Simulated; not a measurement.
# Te2W: the cost of one run

Method: DFT PBE+D3(BJ), scalar-relativistic, plane waves, PAW.

4 further runs of the same task are left out: 4 set aside as unsound or not needed. Runs told in other sessions of the task aren't counted.

## Step 1: Starting point

It takes space group P-6m2 (No. 187, hexagonal). The conventional cell has a = 3.510 Å, b = 3.510 Å, c = 24.796 Å, α = 90.00°, β = 90.00°, γ = 120.00°. Around W (site symmetry 3m) lie 6 Te at 2.73 Å. Te (site symmetry 3m) is surrounded by 3 W at 2.73 Å and 1 Te at 3.13 Å. Te (site symmetry 3m) has 3 W at 2.73 Å in its first shell of neighbours.

Structure file:

```
CELL_PARAMETERS angstrom
3.50984 0.00000 0.00000
-1.75492 3.03961 0.00000
0.00000 0.00000 24.79641
ATOMIC_POSITIONS crystal
W 0.00000 0.00000 0.25504
Te 0.33333 0.66667 0.32860
Te 0.33333 0.66667 0.18148
W 0.00000 0.00000 0.52840
Te 0.33333 0.66667 0.60196
Te 0.33333 0.66667 0.45483
```

This is the geometry of the first run shown, built on a cell relaxed beforehand with the same method.

## Step 2: The scan

Atoms count from 1 in the order of the input.

The upper layer of a bilayer is slid along a line and lifted, both layers rigid.

The axes are (1) slide of the upper layer along the long diagonal of the hexagonal surface cell, from Te6 above Te2: 9 values from 0.00 to 5.40 Å, periodic; (2) distance between the facing planes of atoms: 6 values from 3.13 to 4.93 Å.

Nothing else is relaxed. Energies count from the two layers apart. Points are written as (first, second).

## Step 3: Grid point (0.00 Å, 3.13 Å)

The cell repeats along c, and a dipole correction in the vacuum removes the field between the copies.

File input.yaml:

```yaml
crystal:
  lattice:
    - [3.5098375303, 0.0, 0.0]
    - [-1.7549187652, 3.0396084644, 0.0]
    - [0.0, 0.0, 24.796410304]
  atoms:
    - { symbol: W, position: [0.0, 0.0, 0.2550410523] }
    - { symbol: Te, position: [0.3333333333, 0.6666666667, 0.3286042234] }
    - { symbol: Te, position: [0.3333333333, 0.6666666667, 0.1814778811] }
    - { symbol: W, position: [0.0, 0.0, 0.528395343] }
    - { symbol: Te, position: [0.3333333333, 0.6666666667, 0.6019585142] }
    - { symbol: Te, position: [0.3333333333, 0.6666666667, 0.4548321718] }
basis:
  ecutwfc: 420
kpoints:
  mp_grid: { grid: [9, 9, 1] }
hamiltonian:
  xc: pbe
  pseudopotentials: { kind: paw, paw: { folder: soft_1 } }
  dispersion: d3bj
scf:
  occupations: { method: gaussian, width: 0.05 }
output:
  forces: true
  eigenvalues: true
efield:
  axis: 3
  dipole_correction: true
  ramp_width: 0.04
```

Launch:

```console
$ dft run input.yaml --threads 2 --pin off --max-ram 6144MiB --backend cpu --events-out ev --progress --plain --runs-dir out
```

What time and memory should one allow on 2 threads of Intel Xeon Platinum 8559C (Emerald Rapids), shared host?

About 5.8 s, with a peak of 0.6 GiB.
